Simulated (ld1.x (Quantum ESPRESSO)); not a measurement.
# Tm: an ultrasoft potential and its near relatives, part 3 of 3

Aim: generate and test one potential in full, then change a few of its settings and see what happens to hardness, ghosts and transferability.

ld1.x (Quantum ESPRESSO) 7.5; first potential PBE, scalar-relativistic. The steps go on from the part before.

### 4 Scattering by logarithmic derivatives

Taken from the files of the generation run. The phase is arctan(r·u′/u) with u = r·R, unwrapped, with energies in Ry. A pole is an energy at which the radial function vanishes at the test radius. The pseudo phase is shifted by a multiple of π to meet the all-electron one at the reference energy. Levels narrower than the energy grid can be missing from the poles. The last column is the largest difference on the grid between −1 and +1 Ry.

```tsv
channel	radius (bohr)	reference (Ry)	poles AE	poles PS	window around the reference with phases within 0.05 rad (Ry)	largest difference near zero (rad)
s	3.35	-0.67	-4.40, 0.67	-4.40, 0.67	the whole range	0.000
p	3.35	-0.40	-2.43, 1.74	-2.43, 1.74	below 4.1	0.000
d	3.35	-0.48	-0.06, 3.71	-0.06, 3.55	below 1.4	0.002
f	3.35	-0.72	-0.70, 2.27	-0.70, 2.27	the whole range	0.000
```

Phases (rad) along the scan:

| E (Ry) | d AE | d PS | f AE | f PS |
| --- | --- | --- | --- | --- |
| -6.00 | 1.444 | 1.444 | 1.451 | 1.451 |
| -5.48 | 1.438 | 1.438 | 1.445 | 1.445 |
| -4.96 | 1.430 | 1.430 | 1.439 | 1.439 |
| -4.44 | 1.421 | 1.421 | 1.432 | 1.432 |
| -3.92 | 1.410 | 1.410 | 1.423 | 1.423 |
| -3.40 | 1.396 | 1.396 | 1.413 | 1.413 |
| -2.88 | 1.377 | 1.377 | 1.400 | 1.400 |
| -2.36 | 1.351 | 1.351 | 1.384 | 1.384 |
| -1.84 | 1.308 | 1.308 | 1.362 | 1.362 |
| -1.32 | 1.222 | 1.222 | 1.328 | 1.328 |
| -0.80 | 0.856 | 0.856 | 1.228 | 1.228 |
| -0.28 | -1.372 | -1.372 | -1.924 | -1.924 |
| 0.24 | -1.702 | -1.702 | -2.137 | -2.137 |
| 0.76 | -1.898 | -1.899 | -3.070 | -3.069 |
| 1.28 | -2.433 | -2.456 | -4.321 | -4.321 |
| 1.80 | -4.037 | -4.077 | -4.602 | -4.602 |
| 2.32 | -4.477 | -4.494 | -4.721 | -4.721 |
| 2.84 | -4.609 | -4.622 | -4.811 | -4.811 |
| 3.36 | -4.678 | -4.692 | -4.932 | -4.932 |
| 3.88 | -4.727 | -4.745 | -5.288 | -5.286 |
| 4.40 | -4.772 | -4.796 | -7.081 | -7.075 |
| 4.92 | -4.822 | -4.865 | -7.612 | -7.611 |

### 5 Cutoff and ghost test in a Bessel basis

A separate test, outside the generator: the pseudo-atom's Hamiltonian at the reference potential is diagonalised in spherical Bessel functions j_l(qr) that vanish at 20 bohr, with q² up to the cutoff.

All-electron valence levels (Ry): 5s -4.4177, 6s -0.6737, 5p -2.4709, 6p -0.4046, 5d -0.4824, 4f -0.7164. The lowest levels of each channel (Ry) by cutoff; the last column sums, over occupied levels, occupation times the distance from the level at 400 Ry. A positive value at high cutoff is not a bound level.

| cutoff (Ry) | s #1 | s #2 | p #1 | p #2 | d #1 | f #1 | Σ f·Δε (mRy) |
| --- | --- | --- | --- | --- | --- | --- | --- |
| 8 | -4.3809 | -0.6483 | -2.3081 | -0.3783 | -0.4792 | -0.0737 | 9431.9 |
| 18 | -4.4174 | -0.6715 | -2.4689 | -0.4017 | -0.4824 | -0.0738 | 8369.0 |
| 35 | -4.4177 | -0.6736 | -2.4709 | -0.4046 | -0.4824 | -0.0739 | 8353.3 |
| 55 | -4.4178 | -0.6737 | -2.4709 | -0.4046 | -0.4824 | -0.0741 | 8350.6 |
| 90 | -4.4178 | -0.6737 | -2.4709 | -0.4046 | -0.4824 | -0.2050 | 6648.8 |
| 140 | -4.4178 | -0.6737 | -2.4709 | -0.4046 | -0.4824 | -0.7051 | 147.5 |
| 230 | -4.4178 | -0.6737 | -2.4709 | -0.4046 | -0.4824 | -0.7158 | 8.4 |
| 400 | -4.4178 | -0.6737 | -2.4709 | -0.4046 | -0.4824 | -0.7164 | 0.0 |

The sum stays within 10 mRy from 230 Ry and within 1 mRy only somewhere over 300 Ry. The sum leaves out empty levels, which can need more. Ghost test: no level below the all-electron spectrum of its channel (s, p, d, f tested).

### 6 Now with waves 5d channel at -0.15 Ry: rcut 2.45, rcutus 3.10 bohr

Contents of Tm.in:

```
 &input
   title='Tm', zed=69., rel=1, dft='PBE', iswitch=3,
   config='[Xe] 4f13 5d0 6s1 6p0',
   nld=4, rlderiv=3.35, eminld=-6.0, emaxld=5.0, deld=0.02
 /
 &inputp
   pseudotype=3, tm=.true., lloc=-1, rcloc=1.65,
   nlcc=.true., new_core_ps=.true., rcore=0.60,
   which_augfun='PSQ', rmatch_augfun_nc=.true.,
   file_pseudopw='Tm.UPF', file_wfcaegen='ae.wfc', file_wfcncgen='nc.wfc', file_beta='beta', file_chi='chi', file_wfcusgen='us.wfc'
 /
8
5S  1  0   2.00   0.00  1.85  2.00  0.0
6S  2  0   1.00   0.00  1.85  2.00  0.0
5P  2  1   6.00   0.00  1.95  2.00  0.0
6P  3  1   0.00   0.00  1.95  2.00  0.0
5D  3  2   0.00   0.00  2.45  3.10  0.0
5D  3  2   0.00  -0.15  2.45  3.10  0.0
4F  4  3  13.00   0.00  0.85  0.95  0.0
4F  4  3   0.00   1.95  0.85  0.95  0.0
 &test
   configts(1)='4f13 5s2 5p6 5d0 6s1 6p0'
 /
```

Run with:

```
$ ld1.x < Tm.in > Tm.out
```

Output in Tm.out (without the banner and most projector matrices):

```text
     Program LD1 v.7.5
     [... all-electron run as in step 2 ...]


     --------------------- Generating US pseudopotential ---------------------

      Generating local potential from pseudized AE potential:
      Matching radius rcloc =   1.6500

      Local pseudo, rcloc= 1.634 Estimated cut-off energy=     9.17 Ry

      Computing core charge for nlcc:

       r > 0.60 : true rho core
      Core charge pseudized with two Bessel functions
      Integrated core pseudo-charge :  26.03
      Wfc-us  5S rcutus= 1.995  Estimated cut-off energy=    13.84 Ry
      Wfc-us  6S rcutus= 1.995  Estimated cut-off energy=    27.95 Ry
      Wfc-us  5P rcutus= 1.995  Estimated cut-off energy=    20.79 Ry
      Wfc-us  6P rcutus= 1.995  Estimated cut-off energy=    35.43 Ry
      Wfc-us  5D rcutus= 3.130  Estimated cut-off energy=    11.70 Ry
      Wfc-us  5D rcutus= 3.130  Estimated cut-off energy=    13.88 Ry
      Wfc-us  4F rcutus= 0.943  Estimated cut-off energy=   176.88 Ry
      Wfc-us  4F rcutus= 0.943  Estimated cut-off energy=   207.03 Ry

     Q pseudized with Bessel functions
     Expected ecutrho=     915.0208 due to l1=  3   l2=  3

     ------------------- End of pseudopotential generation -------------------

     [... all-electron run as in step 2 ...]


     Computing logarithmic derivative in   3.35235
     Computing logarithmic derivative in   3.35235
     Computing the partial wave expansion
     R is outside the sphere for l=    0 j= 0.00
     R is outside the sphere for l=    0 j= 0.00
     R is outside the sphere for l=    1 j= 0.00
     R is outside the sphere for l=    1 j= 0.00
     R is outside the sphere for l=    2 j= 0.00
     R is outside the sphere for l=    2 j= 0.00
     R is outside the sphere for l=    3 j= 0.00
     R is outside the sphere for l=    3 j= 0.00

     ---------------------- Testing the pseudopotential ----------------------

     Tm
     scalar relativistic calculation

     atomic number is 69.00   valence charge is 23.00
     dft =PBE   lsd =0 sic =0 latt =0  beta=0.20 tr2=1.0E-14
     mesh =1269 r(mesh) = 101.07810 xmin = -7.00 dx = 0.01250

     n l     nl             e AE (Ry)        e PS (Ry)    De AE-PS (Ry)
     4 3     4F   1(13.00)       -0.71642       -0.71638       -0.00004
     1 0     5S   1( 2.00)       -4.41771       -4.41768       -0.00003
     2 1     5P   1( 6.00)       -2.47088       -2.47087       -0.00002
     3 2     5D   1( 0.00)       -0.48238       -0.48237       -0.00001
     2 0     6S   1( 1.00)       -0.67366       -0.67365       -0.00001
     3 1     6P   1( 0.00)       -0.40459       -0.40458       -0.00001

     eps = 2.5E-15  iter =  7

     Etot =  -27134.472786 Ry,  -13567.236393 Ha, -369183.309785 eV
     Etotps =  -569.511240 Ry,    -284.755620 Ha,   -7748.595159 eV

     Ekin =     226.996819 Ry,     113.498409 Ha,    3088.449055 eV
     Encl =   -1025.239940 Ry,    -512.619970 Ha,  -13949.099996 eV
     Ehrt =     435.686053 Ry,     217.843026 Ha,    5927.810734 eV
     Ecxc =    -175.324091 Ry,     -87.662045 Ha,   -2385.405774 eV
     (Ecc =    -106.844442 Ry,     -53.422221 Ha,   -1453.692689 eV)
     Epseu=     -31.630081 Ry,     -15.815041 Ha,    -430.349179 eV

     ---------------------- End of pseudopotential test ----------------------
```

It took 2.5 s on 1 thread, shared host. This counts the later configuration tests of the new file too.

The test run was repeated on this file; only its results are given.

Energies count from the reference configuration 4f13 5s2 5p6 5d0 6s1 6p0; the error is all-electron less pseudo. A star marks tests that logged a warning.

| valence configuration | charge | ΔE all-electron (eV) | error AE − PS (meV) |
| --- | --- | --- | --- |
| 4f13 5s2 5p6 5d0 6s2 6p0 | 0 | -6.457 | +3.2 |
| 4f13 5s2 5p6 5d0 6s0 6p0 | +2 | 12.100 | -2.9 |
| 4f12 5s2 5p6 5d0 6s0 6p0 * | +3 | 38.521 | -877 |
| 4f11 5s2 5p6 5d0 6s0 6p0 * | +4 | 84.579 | -3954 |
| 4f13 5s2 5p6 5d0 6s0 6p2 | 0 | -0.553 | -4.5 |
| 4f12 5s2 5p6 5d1 6s1 6p0 | +1 | 5.624 | -648 |
| 4f13 5s1 5p6 5d0 6s2 6p0 | +1 | 53.014 | -98 |

With this change the loose cutoff stays at 230 Ry, the largest test error stays at -3954 meV and there is no bound ghost.

### 7 Comparison

The summary covers parts 1 to 3.

Cutoffs, loose and tight: the cutoffs (Ry, on a coarse ladder) from which the occupation-weighted sum of valence levels, in a spherical-Bessel basis at the reference potential, stays within 10 and 1 mRy of its value at 400 Ry; empty and scattering waves don't count. The number of plane waves in a given cell goes as the cutoff to the power 3/2; it is given for the loose cutoff, relative to the first potential. Test errors are all-electron less pseudo. The phase difference is the largest within 1 Ry of zero, over the channels with partial waves.

```tsv
change	outcome	cutoff, loose	cutoff, tight	plane waves, relative	bound ghosts	largest test error (meV)	phase difference near zero (rad)	lowest overlap eigenvalue (Bessel basis)
first potential	generated	230 Ry	over 300 Ry	1.00	none	-3954	0.002	0.062
waves 5d channel at -0.15 Ry: rcut 2.45, rcutus 3.10 bohr	generated	230 Ry	over 300 Ry	1.00	none	-3954	0.000	0.062
```

What this shows: 

The first potential by itself. By total energies transferability is poor: the largest error is 3954 meV on 84.6 eV, for 4f11 5s2 5p6 5d0 6s0 6p0. That test lies far up in energy; among those under 40 eV, nearer to bonding, the largest error is 877 meV. The potential is very hard: the looser tolerance needs 230 Ry. The tighter tolerance needs over 300 Ry, and converged work needs a cutoff nearer that. The slowest occupied level is 4f: taken alone it needs 230 Ry to come within 1 mRy, against 21 Ry for 6s. No bound ghost shows below the valence levels.
